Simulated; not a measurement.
# BiSb: response to strain, part 2 of 2

BiSb is deformed so: z strained by -3 % at fixed volume. What stress and forces result, by LAPW, PAW and all-electron datasets made for the crystal?

DFT PBE; a cell built from a prototype (zincblende type), not taken from measurement. «Crystal datasets» are all-electron PAW datasets made for this crystal. The steps go on from the part before.

**5. All-electron PAW on datasets made for the crystal**

The input, input.yaml:

```yaml
crystal:
  lattice:
    - [0.0, 3.623920305, 3.4620731497]
    - [3.623920305, 0.0, 3.4620731497]
    - [3.623920305, 3.623920305, 0.0]
  atoms:
    - { symbol: Bi, position: [0.0, 0.0, 0.0] }
    - { symbol: Sb, position: [0.25, 0.25, 0.25] }
kpoints:
  mp_grid: { grid: [10, 10, 10] }
scf:
  occupations: { method: fermi_dirac, width: 0.08 }
hamiltonian:
  xc: pbe
  pseudopotentials: { kind: all_electron, datasets: crystal }
output:
  forces: true
  stress: true
  eigenvalues: true
  efg: { contact_densities: true }
```

Standard output:

```text
hamiltonian.pseudopotentials.datasets: crystal makes datasets for this crystal and solves the spheres of its atoms anew in each pass: cutoff 240.0 eV, the density's 960.0 eV; for an error of 0.50 meV an atom under PBE, 1.0 meV for the cell; an energy difference from a run of another recipe may be off by several times the error for the cell, under r2SCAN by more, where some 0.1 meV an atom stays at smaller errors; Sb in spheres of 1.376 Å, 15 of its electrons in bands; Bi in spheres of 1.376 Å, 15 of its electrons in bands
Sb, Bi: output.efg is read without spin–orbit coupling, which moves field gradients at and beside such atoms by some per cent and up to a factor of two; PAW files take it under magnetization.noncollinear and magnetization.spin_orbit
Engine: dft
Pseudopotentials: kind: all_electron
Pseudopotential: Bi, paw, valence charge 15, recommended cutoff 240 eV (normal), Koelling and Harmon's equation, gaussian nucleus
Pseudopotential: Sb, paw, valence charge 15, recommended cutoff 240 eV (normal), Koelling and Harmon's equation, gaussian nucleus
Functional definition: PBE
  parameter kappa = 0.804
  parameter beta = 0.06672455060314922
  exchange = pbe_x(kappa = kappa, mu = beta*pi^2/3)
  correlation = pbe_c(beta = beta)
Crystal: 2 atoms, lattice volume = 90.933 Å³
Basis set: ecut = 240 eV, 757 PW (Γ), exchange–correlation on 54×54×54 points (8 copies of the dense FFT grid, shifted against one another)
Bands: 19, of which v1, the nominal top of the filled ones, is band 15 counted from 1 (14 counted from 0)
Symmetry: 8 space group operations
Space group: I-4m2 (ITA 119), of the structure as read, at distance tolerance 4.5e-5 Å
k-points: 102 of 1000 (time reversal used)
Non-local potential: Bi, projectors of the file, l = 0: 1, l = 1: 1, l = 2: 2
Non-local potential: Sb, projectors of the file, l = 0: 1, l = 1: 1, l = 2: 2
PAW form: soft (Blöchl's): semilocal exchange-correlation on the pseudo side does not see the compensation charge
PAW one-centre angular grid: Bi, 590 points (default); XC on its mesh's 1809 points in the sphere
PAW one-centre angular grid: Sb, 590 points (default); XC on its mesh's 1863 points in the sphere
Initial density: superposition of atomic densities (neutral atoms: chi_scale 0, normalization atom)
Initial wavefunctions: pseudopotential atomic-orbital guess
Functional: x = pbe(κ = 0.804, μ = 0.2195149727645171), c = pbe(β = 0.06672455060314922)
iter 1 solved again at ethr=1.00e-3 eV; its pass at ethr=1.00e-1 eV (dr2=3.01e-1 eV) is discarded
SCF iter   1: F=—  HF=-762073.781943 eV  |F-HF|=—  |Δ(HF+E_count)|=         —  Δρ=1.34e-2  dr2=2.90e-1  ethr=1.00e-3  ⟨swp⟩=5.2  Hψ=10302  notcnv=0
preconditioner: auto → Kerker (q_TF=auto, 2.268 Å⁻¹)  [metal: Δε(μ)=0.037 eV  Ē_g=8.135 eV  σ=0.080 eV  W_gap=0.11  n_scr=14 (ndim 8)  ℏωp=12.3 eV  f_vac=0.117  D(μ)=0.92/eV (n_scr^D=0)]
SCF iter   2: F=—  HF=-762073.741417 eV  |F-HF|=—  |Δ(HF+E_count)|=   4.05e-2  Δρ=8.19e-3  dr2=9.67e-2  ethr=9.65e-4  ⟨swp⟩=2.1  Hψ=3891  notcnv=0  defer=5
SCF iter   3: F=—  HF=-762073.724949 eV  |F-HF|=—  |Δ(HF+E_count)|=   1.65e-2  Δρ=2.69e-3  dr2=1.29e-2  ethr=3.22e-4  ⟨swp⟩=2.7  Hψ=4446  notcnv=0  defer=14
SCF iter   4: F=—  HF=-762073.727475 eV  |F-HF|=—  |Δ(HF+E_count)|=   2.53e-3  Δρ=9.37e-4  dr2=2.32e-3  ethr=4.31e-5  ⟨swp⟩=2.9  Hψ=3889  notcnv=0  defer=3
SCF iter   5: F=—  HF=-762073.727966 eV  |F-HF|=—  |Δ(HF+E_count)|=   4.91e-4  Δρ=5.50e-4  dr2=9.12e-4  ethr=7.73e-6  ⟨swp⟩=2.1  Hψ=4241  notcnv=0
iter 6 solved again at ethr=1.90e-7 eV; its pass at ethr=3.04e-6 eV (dr2=5.71e-5 eV) is discarded
SCF iter   6: F=—  HF=-762073.728716 eV  |F-HF|=—  |Δ(HF+E_count)|=   7.50e-4  Δρ=1.75e-4  dr2=5.68e-5  ethr=1.90e-7  ⟨swp⟩=2.2  Hψ=7668  notcnv=0
SCF iter   7: F=—  HF=-762073.728856 eV  |F-HF|=—  |Δ(HF+E_count)|=   1.40e-4  Δρ=4.03e-5  dr2=1.92e-6  ethr=1.89e-7  ⟨swp⟩=3.6  Hψ=4156  notcnv=0
SCF iter   8: F=—  HF=-762073.728862 eV  |F-HF|=—  |Δ(HF+E_count)|=   5.15e-6  Δρ=1.93e-5  dr2=4.45e-7  ethr=6.39e-9  ⟨swp⟩=3.7  Hψ=5177  notcnv=0
SCF iter   9: F=—  HF=-762073.728863 eV  |F-HF|=—  |Δ(HF+E_count)|=   1.26e-6  Δρ=6.57e-6  dr2=9.78e-8  ethr=1.48e-9  ⟨swp⟩=3.6  Hψ=4653  notcnv=0  defer=1
SCF iter  10: F=-762073.728863 eV  HF=-762073.728863 eV  |F-HF|=5.01e-8  |Δ(HF+E_count)|=   2.42e-7  Δρ=3.40e-6  dr2=3.46e-8  ethr=3.26e-10  ⟨swp⟩=3.5  Hψ=4042  notcnv=0
SCF 1 converged in 10 iterations: F = -762073.728865 eV  dr2 = 3.46e-8
  Residual-converged pass: ⟨swp⟩=3.3  Hψ=3740  notcnv=0  max |occ|·‖R‖ = 5.3e-6 eV (tolerance 5.3e-6 eV)  dr2=3.45e-8  dr2_onsite=4.05e-9  max |Δocc| = 1.5e-9
SCF converged after 10 iterations
Free energy (F): -762073.728865 eV
Harris-Foulkes:  -762073.728865 eV  (|F-HF|=5.01e-8)
Internal energy: -762073.707035 eV  (E = F + TS)
E sigma→0 (E₀):  -762073.717950 eV
Entropy (-TS):   -0.021830 eV (-10.915 meV/atom)
Past the cutoff: the bands carry plane waves up to 1.75 times it, of which those up to 1.5 times it add -0.000544 eV an atom, each by itself; the spheres take 0.000973 eV an atom off the energy for waves past 1.75 times it
By the cutoff:   a pressure is off by up to 0.008 GPa (1.2 times the spheres' own share and the shells' term, over an atom's volume, and 0.004 GPa: a bound that held against runs at twice the plane waves)
Past the cutoffs: a stress includes 0.0020 GPa for waves and charges beyond them, in addition to the slope of what the spheres take
In the spheres:  the bands' charges fall short by 1.1e-6 e at most (sound up to 1e-3)
Fermi energy:    8.212141 eV
--- Per-component energies (eV) ---
  The terms above E_closure are by the made datasets' own strengths, without shells solved beside the bands.
--- Forces (eV/Å), atoms counted from 1 ---
  atom   1  Bi    -0.00000000    -0.00000000     0.00000000
  atom   2  Sb     0.00000000    -0.00000000     0.00000000
  max |Σ_I F_I| component: 1.67e-16 eV/Å
--- Stress (GPa, compression-positive) ---
        0.018131      -0.000000       0.000000
       -0.000000       0.018131       0.000000
       -0.000000       0.000000      -0.056850
  P = ⅓ Tr σ = -0.0069 GPa (-0.069 kbar)
--- PAW observables at the nuclei: V_zz in 10²¹ V/m², potentials from the cell's mean, atoms counted from 1 ---
  atom   1  Bi V_zz =    -5.880741   η = -0.0000   by run symmetry: allowed
            electrostatic potential = -17825.363965 V   contact ρ = 17893981.262512 e/Å³
  atom   2  Sb V_zz =    -2.427669   η = 0.0000   by run symmetry: allowed
            electrostatic potential = -8405.687995 V   contact ρ = 1350007.769923 e/Å³
--- Band table (eV; the first three rows and the last of 102) ---
  k-point 0: bands = ["-20.6300", "-20.6233", "-20.6223", "-20.6223", "-20.6131", "-14.6864", "-14.6806", "-14.6806", "-14.6737", "-14.6645", "-3.8163", "1.7287", "6.6482", "6.6482", "6.8903", "8.8290", "9.0159"]
  k-point 1: bands = ["-20.6300", "-20.6233", "-20.6223", "-20.6223", "-20.6130", "-14.6864", "-14.6805", "-14.6803", "-14.6737", "-14.6645", "-3.7586", "1.5401", "6.5398", "6.5858", "6.7809", "8.9571", "9.1628"]
  k-point 2: bands = ["-20.6300", "-20.6233", "-20.6223", "-20.6222", "-20.6130", "-14.6863", "-14.6803", "-14.6798", "-14.6736", "-14.6646", "-3.5939", "1.0650", "6.3040", "6.4020", "6.5304", "9.3215", "9.4805"]
  k-point 101: bands = ["-20.6303", "-20.6226", "-20.6218", "-20.6218", "-20.6131", "-14.6921", "-14.6754", "-14.6754", "-14.6729", "-14.6663", "-2.5232", "-0.7604", "5.0252", "5.0252", "7.6092", "7.8552", "12.4845"]
```

It took 31 s on 1 thread, shared host.

Result: pressure -0.01 GPa; no gap; Vzz Bi1 -5.88 (η = 0.00), Sb2 -2.43 (η = 0.00) (10²¹ V/m²).

**6. Side by side**

Stress (GPa, compression positive):

| method | xx | yy | zz | yz | xz | xy |
| --- | --- | --- | --- | --- | --- | --- |
| LAPW | 0.02 | 0.02 | -0.06 | 0.00 | 0.00 | 0.00 |
| PAW | 0.01 | 0.01 | -0.07 | 0.00 | 0.00 | 0.00 |
| crystal datasets | 0.02 | 0.02 | -0.06 | 0.00 | 0.00 | 0.00 |

| method | pressure (GPa) | Vzz Bi1 (10²¹ V/m²) | Vzz Sb2 (10²¹ V/m²) | SCF cycles, all passes | time |
| --- | --- | --- | --- | --- | --- |
| LAPW | -0.01 | – | – | 8 | 75 s |
| PAW | -0.02 | -5.88 | -2.44 | 8 | 20 s |
| crystal datasets | -0.01 | -5.88 | -2.43 | 10 | 31 s |

**7. Results**

This closing draws on all 2 parts.

```
                                 quantity                                              value
                                 pressure  LAPW -0.01, PAW -0.02, crystal datasets -0.01 GPa
largest shear or deviatoric stress (LAPW)                                           0.05 GPa
```

In words: The largest part of the stress beyond the pressure is 0.05 GPa in size, in the zz component; the atoms are carried along and not relaxed. No run of the undeformed cell stands beside it, so the pressure holds what the given cell had before the change. PAW: stress within 0.01 GPa of LAPW. Crystal datasets: stress within 0.01 GPa of LAPW. Spin-orbit coupling is left out, though the cell holds Bi; in elements this heavy it can shift bands and gaps by tenths of an eV.
